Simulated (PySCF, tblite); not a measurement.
**C8H10GeO: geometry, infrared bands and NMR shifts**

What infrared bands and NMR shifts should C8H10GeO (`CC#[C][Ge@@H]1[CH]=C[C@@H]1C(C)=O`) show?

The runs use tblite 0.8.0 and PySCF 2.14.0, with density-fitted response routines of our own; the level of theory stands in each step. All values are computed, except where a source is named. Atoms are numbered from 0 throughout.

## 1. Starting geometry

20 atoms, charge 0, multiplicity 1; geometry from: force field or distance geometry start.

Bonds of the start (Å): C0–C1 1.47, C1–C2 1.21, C2–Ge3 1.89, Ge3–C4 1.95, C4–C5 1.40, C5–C6 1.51, C6–C7 1.50, C7–C8 1.50, C7–O9 1.22, C6–Ge3 1.82, C0–H10 1.11, C0–H11 1.10, C0–H12 1.11, Ge3–H13 1.55, C4–H14 1.07, C5–H15 1.08, C6–H16 1.11, C8–H17 1.11, C8–H18 1.11, C8–H19 1.12.

## 2. Optimising the geometry with GFN2-xTB

The job: settings as JSON, then the geometry in Å.

```
{"job": {"kind": "relax", "xc": "GFN2-xTB", "basis": "xTB"}, "charge": 0, "multiplicity": 1}
C      3.456600     1.108500    -1.241500
C      2.381200     0.825100    -0.287500
C      1.519300     0.576700     0.517400
Ge     0.127200     0.207000     1.744600
C     -0.000800    -1.699500     2.125600
C     -1.203800    -1.911700     1.436900
C     -1.396600    -0.475700     1.022500
C     -1.440000    -0.313000    -0.470600
C     -2.420800     0.617200    -1.112800
O     -0.681900    -0.948100    -1.184100
H      3.082100     0.895300    -2.268600
H      4.327200     0.473500    -1.018900
H      3.728100     2.182200    -1.155100
H     -0.032800     1.103000     2.998100
H      0.655700    -2.357500     2.663400
H     -1.801100    -2.799300     1.291100
H     -2.290700    -0.047900     1.531000
H     -1.878000     1.376900    -1.705800
H     -3.099500     0.054500    -1.782700
H     -3.036600     1.143400    -0.345400
```

On the command line:

```
$ OMP_NUM_THREADS=1 python probes_run.py task.json out
```

The driver reads the jobs from task.json and runs them one after another.

The program printed:

```text
step      E/eV     max force
  0    -762.73888    6.261
  1    -763.39460    2.480
  2    -763.54570    2.581
  3    -763.61637    2.596
  4    -763.70630    0.680
  5    -763.74543    0.788
  6    -763.81018    1.024
  7    -763.83499    0.477
  8    -763.85744    0.342
  9    -763.86879    0.306
 10    -763.87376    0.222
 11    -763.87865    0.188
 12    -763.88295    0.228
 13    -763.88617    0.159
 14    -763.88823    0.117
 15    -763.88982    0.094
 16    -763.89125    0.120
 17    -763.89249    0.083
 18    -763.89351    0.097
 19    -763.89428    0.079
 20    -763.89486    0.068
 21    -763.89537    0.051
 22    -763.89588    0.048
 23    -763.89635    0.050
 24    -763.89667    0.045
 25    -763.89687    0.036
 26    -763.89704    0.039
 27    -763.89726    0.039
 28    -763.89755    0.061
 29    -763.89793    0.078
 30    -763.89842    0.080
 31    -763.89904    0.063
 32    -763.89973    0.072
 33    -763.90042    0.070
 34    -763.90114    0.081
 35    -763.90204    0.091
 36    -763.90318    0.108
 37    -763.90430    0.083
 38    -763.90516    0.076
 39    -763.90591    0.073
 40    -763.90677    0.083
 41    -763.90770    0.103
 42    -763.90845    0.076
 43    -763.90894    0.044
 44    -763.90932    0.060
 45    -763.90981    0.079
 46    -763.91048    0.078
 47    -763.91124    0.095
 48    -763.91193    0.094
 49    -763.91291    0.087
 50    -763.91407    0.089
 51    -763.91502    0.067
 52    -763.91596    0.068
 53    -763.91677    0.086
 54    -763.91760    0.092
 55    -763.91842    0.075
 56    -763.91900    0.098
 57    -763.92015    0.094
 58    -763.92175    0.101
 59    -763.92454    0.139
 60    -763.92604    0.091
 61    -763.92715    0.067
 62    -763.92815    0.077
 63    -763.92906    0.093
 64    -763.93003    0.105
 65    -763.92812    0.260
 66    -763.93161    0.073
 67    -763.93214    0.059
 68    -763.93367    0.091
 69    -763.93443    0.108
 70    -763.93649    0.102
 71    -763.93747    0.065
 72    -763.93814    0.065
 73    -763.93860    0.060
 74    -763.93924    0.068
 75    -763.93999    0.059
 76    -763.94065    0.076
 77    -763.94123    0.051
 78    -763.94164    0.050
 79    -763.94215    0.053
 80    -763.94242    0.065
 81    -763.94269    0.046
 82    -763.94285    0.027
 83    -763.94299    0.025
 84    -763.94315    0.042
 85    -763.94330    0.041
 86    -763.94340    0.026
 87    -763.94348    0.018
 88    -763.94355    0.023
 89    -763.94365    0.029
 90    -763.94377    0.028
 91    -763.94388    0.025
 92    -763.94398    0.024
 93    -763.94406    0.029
 94    -763.94414    0.029
 95    -763.94420    0.019
 96    -763.94426    0.022
 97    -763.94431    0.024
 98    -763.94439    0.025
 99    -763.94451    0.034
100    -763.94467    0.041
101    -763.94479    0.035
102    -763.94490    0.017
103    -763.94495    0.011
104    -763.94499    0.017
105    -763.94504    0.022
106    -763.94509    0.021
107    -763.94513    0.051
108    -763.94516    0.021
109    -763.94519    0.020
110    -763.94522    0.037
111    -763.94526    0.027
112    -763.94529    0.016
113    -763.94531    0.016
114    -763.94533    0.019
115    -763.94537    0.018
116    -763.94541    0.015
117    -763.94547    0.024
118    -763.94553    0.028
119    -763.94557    0.017
120    -763.94560    0.012
121    -763.94562    0.012
122    -763.94564    0.020
123    -763.94568    0.022
124    -763.94572    0.015
125    -763.94576    0.010
```

The steps of the relaxation: (not every step is listed)

| step | energy from step 0 (eV) | largest force (eV/Å) |
| --- | --- | --- |
| 0 | 0.0000 | 6.2611 |
| 1 | -0.6557 | 2.4804 |
| 2 | -0.8068 | 2.5806 |
| 3 | -0.8775 | 2.5965 |
| 4 | -0.9674 | 0.6803 |
| 5 | -1.0066 | 0.7883 |
| 6 | -1.0713 | 1.0239 |
| 7 | -1.0961 | 0.4767 |
| 8 | -1.1186 | 0.3423 |
| 19 | -1.1554 | 0.0788 |
| 30 | -1.1595 | 0.0797 |
| 41 | -1.1688 | 0.1030 |
| 52 | -1.1771 | 0.0677 |
| 63 | -1.1902 | 0.0926 |
| 74 | -1.2004 | 0.0680 |
| 85 | -1.2044 | 0.0409 |
| 96 | -1.2054 | 0.0220 |
| 107 | -1.2062 | 0.0508 |
| 118 | -1.2066 | 0.0279 |
| 120 | -1.2067 | 0.0122 |
| 121 | -1.2067 | 0.0116 |
| 122 | -1.2068 | 0.0204 |
| 123 | -1.2068 | 0.0222 |
| 124 | -1.2068 | 0.0149 |
| 125 | -1.2069 | 0.0103 |

Distances of close pairs at the start and the end, largest changes first:

| bond | before (Å) | after (Å) | change (Å) |
| --- | --- | --- | --- |
| Ge3–C6 | 1.819 | 2.064 | +0.245 |
| C4–C5 | 1.402 | 1.333 | -0.069 |
| C8–H19 | 1.116 | 1.089 | -0.027 |
| C6–H16 | 1.114 | 1.089 | -0.025 |
| C0–H10 | 1.114 | 1.090 | -0.024 |
| Ge3–H13 | 1.549 | 1.526 | -0.023 |
| C6–C7 | 1.503 | 1.480 | -0.022 |
| C0–C1 | 1.465 | 1.443 | -0.022 |

The next job starts from the end point, and lists it.

## 3. Harmonic vibrations with GFN2-xTB

The job: settings as JSON, then the geometry in Å.

```
{"job": {"kind": "ir", "xc": "GFN2-xTB", "basis": "xTB"}, "charge": 0, "multiplicity": 1}
C      3.311629     1.337775    -1.274320
C      2.356449     0.931666    -0.271228
C      1.563004     0.612822     0.580295
Ge     0.238691     0.006109     1.792920
C     -0.106769    -1.886151     2.165032
C     -1.321675    -1.872738     1.616932
C     -1.589534    -0.533464     1.001109
C     -1.397358    -0.491547    -0.465997
C     -2.134851     0.621942    -1.174091
O     -0.644211    -1.241306    -1.048193
H      2.930952     1.082581    -2.262777
H      4.257878     0.821710    -1.115982
H      3.478278     2.413278    -1.219489
H      0.151725     0.989478     2.956673
H      0.391961    -2.723266     2.624313
H     -2.024072    -2.692063     1.555053
H     -2.509311    -0.045351     1.319393
H     -1.796112     0.697683    -2.204069
H     -3.204034     0.417771    -1.160436
H     -1.957789     1.563751    -0.657427
```

The program printed:

```text
mode    cm-1     km/mol
  1      32.9      1.37
  2      35.5      3.68
  3      40.5      3.07
  4      44.5      2.11
  5      99.4      0.62
  6     112.9      0.21
  7     136.0      1.98
  8     190.6      9.28
  9     207.7     15.44
 10     304.1      0.74
 11     316.5      2.46
 12     331.6     14.62
 13     354.3      0.93
 14     378.1     24.80
 15     432.6     46.60
 16     506.6     97.08
 17     522.6      7.06
 18     586.6     20.85
 19     598.3     40.26
 20     645.4    150.31
 21     751.7     81.49
 22     776.3     13.75
 23     872.9      3.57
 24     910.4      7.97
 25     953.9     14.61
 26     980.7     18.06
 27    1002.9     59.75
 28    1010.5      3.91
 29    1015.2      5.28
 30    1034.8     11.21
 31    1066.2      0.18
 32    1076.1     12.75
 33    1147.9    104.78
 34    1220.7     25.35
 35    1276.7    129.46
 36    1364.6     27.01
 37    1377.4      4.22
 38    1440.6      7.38
 39    1442.7      8.55
 40    1455.9      8.26
 41    1465.5      7.77
 42    1604.0     11.80
 43    1720.3    254.84
 44    1809.5    542.41
 45    2292.7    205.55
 46    2966.6     45.88
 47    3007.2     16.14
 48    3010.1     12.20
 49    3014.5     14.87
 50    3014.9     17.11
 51    3020.2     10.00
 52    3047.1     54.95
 53    3050.7     15.28
 54    3079.5     69.02
```

The strongest bands and the atoms that carry them (share of the mass-weighted mode):

| cm⁻¹ | km/mol | atoms |
| --- | --- | --- |
| 507 | 97.1 | H13 86 % |
| 645 | 150.3 | H13 81 % |
| 752 | 81.5 | H14 37 %, C4 23 % |
| 1148 | 104.8 | C7 34 %, H16 32 %, H17 14 % |
| 1277 | 129.5 | C6 38 %, H16 26 %, C7 17 %, C5 11 % |
| 1720 | 254.8 | C7 61 %, O9 36 % |
| 1810 | 542.4 | H13 98 % |
| 2293 | 205.6 | C1 55 %, C2 44 % |

## 4. NMR shieldings: PBE0/pcSseg-1

The job, as its differences from that of step 3:

```diff
@@ -1,2 +1,2 @@
-{"job": {"kind": "ir", "xc": "GFN2-xTB", "basis": "xTB"}, "charge": 0, "multiplicity": 1}
+{"job": {"kind": "nmr", "xc": "PBE0", "basis": "pcSseg-1"}, "charge": 0, "multiplicity": 1}
 C      3.311629     1.337775    -1.274320
```

Method: GIAO PBE0/pcSseg-1 NMR shielding, non-relativistic, gas phase.

The program printed:

```text
coarse grid: 78760 points
cycle   1  E = -2461.7874012313  dE =  8.587e-01  |g| = 1.252e+00  |ddm| = 4.705e+00
cycle   2  E = -2461.2910051290  dE =  4.964e-01  |g| = 1.990e+00  |ddm| = 3.723e+00
cycle   3  E = -2461.9718122976  dE = -6.808e-01  |g| = 4.540e-01  |ddm| = 3.118e+00
cycle   4  E = -2462.0090110589  dE = -3.720e-02  |g| = 1.012e-01  |ddm| = 4.555e-01
cycle   5  E = -2462.0103023023  dE = -1.291e-03  |g| = 4.134e-02  |ddm| = 1.071e-01
cycle   6  E = -2462.0106712911  dE = -3.690e-04  |g| = 1.545e-02  |ddm| = 3.995e-02
cycle   7  E = -2462.0107230632  dE = -5.177e-05  |g| = 5.296e-03  |ddm| = 1.502e-02
cycle   8  E = -2462.0107293567  dE = -6.294e-06  |g| = 1.665e-03  |ddm| = 5.503e-03
final grid: 167632 points
cycle   9  E = -2462.0107422526  dE =  1.673e-06  |g| = 3.165e-03  |ddm| = 4.831e-03
cycle  10  E = -2462.0107350300  dE =  7.223e-06  |g| = 6.333e-03  |ddm| = 7.842e-03
cycle  11  E = -2462.0107445680  dE = -9.538e-06  |g| = 5.247e-04  |ddm| = 5.262e-03
cycle  12  E = -2462.0107446350  dE = -6.702e-08  |g| = 5.848e-05  |ddm| = 4.153e-04
cycle  13  E = -2462.0107446358  dE = -8.249e-10  |g| = 1.320e-05  |ddm| = 7.106e-05
converged SCF energy = -2462.0107446358

GIAO shielding tensors (ppm)
atom      isotropic    diamagn.    paramagn.     s11        s22        s33       span
  0 C      180.996     252.324     -71.328    172.436    172.617    197.936     25.500
  1 C       70.204     273.912    -203.708    -27.785    -21.536    259.934    287.719
  2 C      105.186     267.714    -162.528     20.983     22.721    271.853    250.870
  3 Ge    1421.701    2753.546   -1331.845   1383.468   1395.288   1486.347    102.879
  4 C       35.374     258.726    -223.353    -63.843     32.100    137.864    201.707
  5 C       27.669     259.004    -231.335    -90.073     30.764    142.316    232.390
  6 C      124.827     259.337    -134.510     95.801    129.440    149.239     53.438
  7 C      -22.508     249.271    -271.779   -109.871    -60.715    103.063    212.935
  8 C      154.611     254.511     -99.900    131.297    141.281    191.256     59.959
  9 O     -295.408     407.076    -702.484   -855.014   -392.457    361.248   1216.262
 10 H       29.563      32.046      -2.483     24.202     28.587     35.901     11.699
 11 H       29.643      26.209       3.434     24.602     27.743     36.583     11.981
 12 H       29.728      27.023       2.705     24.613     27.885     36.687     12.074
 13 H       26.036      27.900      -1.863     19.553     21.390     37.166     17.614
 14 H       25.028      31.636      -6.608     24.276     24.582     26.227      1.951
 15 H       24.931      31.244      -6.312     23.271     24.855     26.668      3.397
 16 H       27.643      35.334      -7.692     24.104     27.626     31.199      7.094
 17 H       29.804      31.788      -1.984     26.514     28.054     34.843      8.329
 18 H       29.514      29.779      -0.264     26.066     28.469     34.008      7.942
 19 H       29.471      33.145      -3.674     26.788     29.927     31.698      4.910
```

Run time: 77 s. Hardware: 1 thread of Arm Neoverse V1, shared host; peak memory 1.2 GiB.

Shifts follow as δ = σ(reference) − σ, with reference shieldings (ppm) from runs at the same level and on the same kind of geometry: 1H TMS 31.72, 13C TMS 186.9, 17O H2O 336.1, 73Ge GeMe4 1331. The references are single molecules in the gas phase, so shifts against H2O, NH3, PH3, H3PO4 or CFCl3 are not on the usual liquid scales and can be off by tens of ppm. Atoms listed in one row are averaged.

| atoms | environment | σ (ppm) | δ (ppm) |
| --- | --- | --- | --- |
| C7 | ketone carbonyl carbon | -22.5 | 209.4 |
| C5 | alkene CH | 27.7 | 159.3 |
| C4 | alkene CH | 35.4 | 151.6 |
| C1 | alkyne carbon | 70.2 | 116.7 |
| C2 | alkyne carbon | 105.2 | 81.7 |
| C6 | sp3 CH bonded to Ge, α to a carbonyl | 124.8 | 62.1 |
| C8 | methyl carbon α to a carbonyl | 154.6 | 32.3 |
| C0 | propargylic methyl carbon | 181.0 | 5.9 |
| H15 | hydrogen on an alkene CH | 24.93 | 6.79 |
| H14 | hydrogen on an alkene CH | 25.03 | 6.69 |
| H13 | hydrogen on a germanium bonded to 3 C, in a 4-membered ring | 26.04 | 5.68 |
| H16 | hydrogen on an sp3 CH bonded to Ge, α to a carbonyl | 27.64 | 4.07 |
| H17, H18, H19 | hydrogen on a methyl carbon α to a carbonyl | 29.60 | 2.12 |
| H10, H11, H12 | hydrogen on a propargylic methyl carbon | 29.64 | 2.07 |
| Ge3 | germanium bonded to 3 C, H, in a 4-membered ring | 1422 | -91 |
| O9 | ketone oxygen | -295.4 | 631.5 |

Charges from the same density, by scheme (e):

| atoms | Mulliken | IAO | Hirshfeld | ESP fit |
| --- | --- | --- | --- | --- |
| C0 | -0.16 | -0.44 | -0.09 | -0.56 |
| C1 | -0.22 | 0.02 | -0.02 | 0.27 |
| C2 | -0.40 | -0.36 | -0.19 | -0.48 |
| Ge3 | 0.84 | 0.80 | 0.39 | 0.63 |
| C4 | -0.36 | -0.38 | -0.13 | -0.37 |
| C5 | 0.03 | -0.10 | -0.04 | -0.09 |
| C6 | -0.55 | -0.39 | -0.12 | -0.42 |
| C7 | 0.24 | 0.38 | 0.15 | 0.76 |
| C8 | -0.24 | -0.47 | -0.13 | -0.69 |
| O9 | -0.37 | -0.44 | -0.25 | -0.52 |

Mayer bond orders: C0–C1 1.17, C1–C2 2.70, C2–Ge3 0.88, Ge3–C4 0.92, C4–C5 1.77, C5–C6 0.97, C6–C7 0.89, C7–C8 1.02, C7–O9 2.00, C6–Ge3 0.82.

Ring of atoms Ge3, C4, C5, C6: NICS(0) -0.3, NICS(1) -2.6, NICS(1)zz 1.8 ppm (means of both faces).

## 5. Outcome

| quantity | value |
| --- | --- |
| strongest single infrared mode (GFN2-xTB) | 1810 cm⁻¹, 542 km/mol |
| zero-point energy (GFN2-xTB) | 91.7 kcal/mol |
| 13C shifts against TMS (PBE0/pcSseg-1) | 209.4, 159.3, 151.6, 116.7, 81.7, 62.1, 32.3, 5.9 ppm |
| 1H shifts against TMS (PBE0/pcSseg-1, means over atoms taken as alike) | 6.79, 6.69, 5.68, 4.07, 2.12, 2.07 ppm |
| 73Ge shifts against GeMe4 (PBE0/pcSseg-1) | -91 ppm |
| 17O shifts against H2O (PBE0/pcSseg-1) | 631.5 ppm |

What this shows: Over 125 steps the energy fell by 1.207 eV; of the close pairs, Ge3–C6 changed most, 1.819 to 2.064 Å. No mode is imaginary among the 54: a minimum at this level. The strongest single mode, at 1810 cm⁻¹, moves mainly H13. Unscaled tight-binding wavenumbers are off by several per cent, some by more. Its intensities can rank the bands wrongly. C7 (ketone carbonyl carbon) lies farthest downfield among carbon, at 209.4 ppm; low-lying n→π* states of the double bond to the heteroatom give a large paramagnetic term (-272 ppm). At PBE0/pcSseg-1: Shielding is most anisotropic at O9 (span 1216 ppm, paramagnetic term -702 ppm). Spin-orbit coupling is left out, which matters for shieldings and couplings at and beside the heavy atoms.
